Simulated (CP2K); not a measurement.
# C2H4ClNOSi (SMILES O[SiH](Cl)C1=CN1): PM6

What is the energy difference between two shapes of C2H4ClNOSi at PM6? 

The results are computed with CP2K 2026.2.

2 further runs of the same task are left out: 1 that didn't finish, 1 set aside as unsound or not needed.

**1. Starting point**

The species is C2H4ClNOSi (10 atoms), meant as a singlet with charge 0. As SMILES, `O[SiH](Cl)C1=CN1`. The shape comes from a force field and isn't a relaxed structure. This is one conformer, not always the lowest.

Bond lengths: O1–Si2 1.716 Å, Si2–Cl3 2.020 Å, Si2–C4 1.718 Å, C4–C5 1.311 Å, C4–N6 1.350 Å, C5–N6 1.316 Å, O1–H7 0.958 Å, Si2–H8 1.437 Å, C5–H9 1.081 Å, N6–H10 1.009 Å. Some angles: O1–Si2–Cl3 103.8°, O1–Si2–C4 113.8°, Cl3–Si2–C4 103.6°, Si2–C4–C5 152.1°, Si2–C4–N6 146.9°, C5–C4–N6 59.3°, C4–C5–N6 61.9°, C4–N6–C5 58.9°, O1–Si2–H8 110.4°, Cl3–Si2–H8 107.0°.

**2. The energy at PM6**

molecule.xyz

```xyz
10

O      0.761900    -2.103400     0.628000
Si    -0.137900    -0.679600     0.957300
Cl     0.889800     0.202900     2.455700
C     -0.087500     0.481500    -0.307500
C     -0.536000     1.553400    -0.913900
N      0.263500     0.750800    -1.583400
H      1.687600    -1.910800     0.471900
H     -1.434400    -1.015400     1.477100
H     -1.101800     2.474800    -0.910700
H     -0.222000     0.194500    -2.271600
```

job.inp

```
&FORCE_EVAL
  METHOD Quickstep
  &DFT
    &QS
      METHOD PM6
      EPS_DEFAULT 1.0E-10
      &SE
        &COULOMB
          CUTOFF [angstrom] 50
          RC_RANGE [angstrom] 0
        &END COULOMB
        &EXCHANGE
          CUTOFF [angstrom] 50
          RC_RANGE [angstrom] 0
        &END EXCHANGE
      &END SE
    &END QS
    &POISSON
      PERIODIC NONE
      POISSON_SOLVER ANALYTIC
    &END POISSON
    &SCF
      SCF_GUESS ATOMIC
      EPS_SCF 1.0E-06
      MAX_SCF 40
      &OT
        MINIMIZER DIIS
        PRECONDITIONER FULL_ALL
      &END OT
      &OUTER_SCF
        EPS_SCF 1.0E-06
        MAX_SCF 8
      &END OUTER_SCF
    &END SCF
    &PRINT
      &MOMENTS
        PERIODIC F
        REFERENCE COM
        MAX_MOMENT 1
      &END MOMENTS
      &MO_CUBES
        NLUMO 3
        NHOMO -1
        WRITE_CUBE F
      &END MO_CUBES
      &HIRSHFELD OFF
      &END HIRSHFELD
    &END PRINT
  &END DFT
  &SUBSYS
    &CELL
      ABC 19.1 20.6 20.7
      PERIODIC NONE
    &END CELL
    &TOPOLOGY
      COORD_FILE_NAME molecule.xyz
      COORD_FILE_FORMAT XYZ
      &CENTER_COORDINATES
      &END CENTER_COORDINATES
    &END TOPOLOGY
  &END SUBSYS
&END FORCE_EVAL

&GLOBAL
  PROJECT_NAME job
  RUN_TYPE ENERGY
  PRINT_LEVEL MEDIUM
&END GLOBAL
```

Started as:

```
$ OMP_NUM_THREADS=1 cp2k.psmp job.inp > job.out
```

Standard output:

```text
CP2K| version string:                                       CP2K version 2026.2
[...]
 GLOBAL| Method name                                                        CP2K
[...]
 GLOBAL| Run type                                                         ENERGY
[...]
                             - Atoms:                                         10
[...]
                             - Spherical basis functions:                     38
[...]
 Number of electrons:                                                         34
[...]
     1 OT DIIS     0.15E+00    0.0     0.29862022       -33.7957898554 -3.38E+01
[...]
    11 OT DIIS     0.15E+00    0.0     0.00000064       -40.2836971597 -1.04E-09
  *** SCF run converged in    11 steps ***
  Core-core repulsion energy [eV]:                           2494.70639306460680
  Core Hamiltonian energy [eV]:                             -1789.94822075654429
  Two-electron integral energy [eV]:                        -3601.86663776455862
  Electronic energy [eV]:                                   -3590.88153963882360
  Total energy [eV]:                                        -1096.17514657421657
  Atomic reference energy [eV]:                              1096.10593193195336
  Heat of formation [kcal/mol]:                                -1.59612769504254
[...]
 SE_DIPOLE| Moment [Debye]          2.03758729      -1.10667811       1.52062892
 SE_DIPOLE| Derivative [a.u.]       0.00000000       0.00000000       0.00000000
 *** WARNING in qs_scf_post_se.F:140 :: Printing of MO cube files not ***
 *** implemented for Semi-Empirical method.                           ***
 ENERGY| Total FORCE_EVAL ( QS ) energy [hartree]            -40.283697159712986
[...]
```

It took 0.54 s on 1 thread of Arm Neoverse V2, shared host.

**3. The distorted shape at the same level**

molecule.xyz

```xyz
10

O      0.725874    -2.020891     0.669105
Si    -0.198501    -0.721103     0.976440
Cl     0.915116     0.265462     2.565129
C     -0.028444     0.520785    -0.279929
C     -0.651330     1.558389    -0.935185
N      0.257764     0.832006    -1.564675
H      1.658417    -1.977938     0.505368
H     -1.452096    -1.031449     1.552292
H     -1.169135     2.505575    -0.835944
H     -0.146753     0.189723    -2.334272
```

calc.inp

```
&GLOBAL
    PROJECT calc
    RUN_TYPE ENERGY
    PRINT_LEVEL MEDIUM
&END

&FORCE_EVAL
    METHOD QS
    &DFT
        CHARGE 0
        MULTIPLICITY 1
        &QS
            METHOD PM6
            EPS_DEFAULT 1.0E-10
            &SE
                &COULOMB
                    CUTOFF [angstrom] 50
                    RC_RANGE [angstrom] 0
                &END
                &EXCHANGE
                    CUTOFF [angstrom] 50
                    RC_RANGE [angstrom] 0
                &END
            &END
        &END
        &POISSON
            PERIODIC NONE
            POISSON_SOLVER ANALYTIC
        &END
        &SCF
            SCF_GUESS ATOMIC
            EPS_SCF 1.0E-06
            MAX_SCF 40
            &OT ON
                MINIMIZER DIIS
                PRECONDITIONER FULL_ALL
            &END
            &OUTER_SCF
                EPS_SCF 1.0E-06
                MAX_SCF 8
            &END
        &END
        &PRINT
            &MOMENTS
                PERIODIC F
                REFERENCE COM
                MAX_MOMENT 1
            &END
            &MO_CUBES
                NLUMO 3
                NHOMO -1
                WRITE_CUBE F
            &END
            &HIRSHFELD OFF
            &END
        &END
    &END
    &SUBSYS
        &CELL
            ABC [angstrom] 19.1 20.5 20.9
            PERIODIC NONE
        &END
        &TOPOLOGY
            COORD_FILE_NAME molecule.xyz
            COORD_FILE_FORMAT XYZ
            &CENTER_COORDINATES
            &END
        &END
    &END
&END
```

Started as:

```
$ OMP_NUM_THREADS=1 cp2k.psmp -i calc.inp -o calc.out
```

Standard output:

```text
CP2K| version string:                                       CP2K version 2026.2
[...]
 GLOBAL| Method name                                                        CP2K
[...]
 GLOBAL| Run type                                                         ENERGY
[...]
                             - Atoms:                                         10
[...]
                             - Spherical basis functions:                     38
[...]
 Number of electrons:                                                         34
[...]
     1 OT DIIS     0.15E+00    0.0     0.30002005       -33.8405240262 -3.38E+01
[...]
    13 OT DIIS     0.15E+00    0.0     0.00000093       -40.2848399679 -1.54E-09
  *** SCF run converged in    13 steps ***
  Core-core repulsion energy [eV]:                           2464.68267725260557
  Core Hamiltonian energy [eV]:                             -1789.70994374460975
  Two-electron integral energy [eV]:                        -3542.35795494793092
  Electronic energy [eV]:                                   -3560.88892121857498
  Total energy [eV]:                                        -1096.20624396596986
  Atomic reference energy [eV]:                              1096.10593193195336
  Heat of formation [kcal/mol]:                                -2.31325064183060
[...]
 SE_DIPOLE| Moment [Debye]          2.59096940       0.66371460       2.40648302
 SE_DIPOLE| Derivative [a.u.]       0.00000000       0.00000000       0.00000000
 *** WARNING in qs_scf_post_se.F:140 :: Printing of MO cube files not ***
 *** implemented for Semi-Empirical method.                           ***
 ENERGY| Total FORCE_EVAL ( QS ) energy [hartree]            -40.284839967881695
[...]
```

It took 0.56 s on 1 thread of Arm Neoverse V2, shared host.

**4. Outcome**

Level: PM6.

| quantity | value |
| --- | --- |
| first shape: total energy | -40.28370 Eh |
| first shape: dipole moment | 2.77 D |
| first shape: heat of formation | -1.6 kcal/mol |
| distorted shape: total energy | -40.28484 Eh |
| distorted shape: dipole moment | 3.60 D |
| distorted shape: heat of formation | -2.3 kcal/mol |
| energy change with the atoms displaced | -0.031 eV |

With the atoms displaced the energy falls by 0.03 eV (0.7 kcal/mol). The first shape isn't relaxed at this level, so the change isn't measured from a minimum.
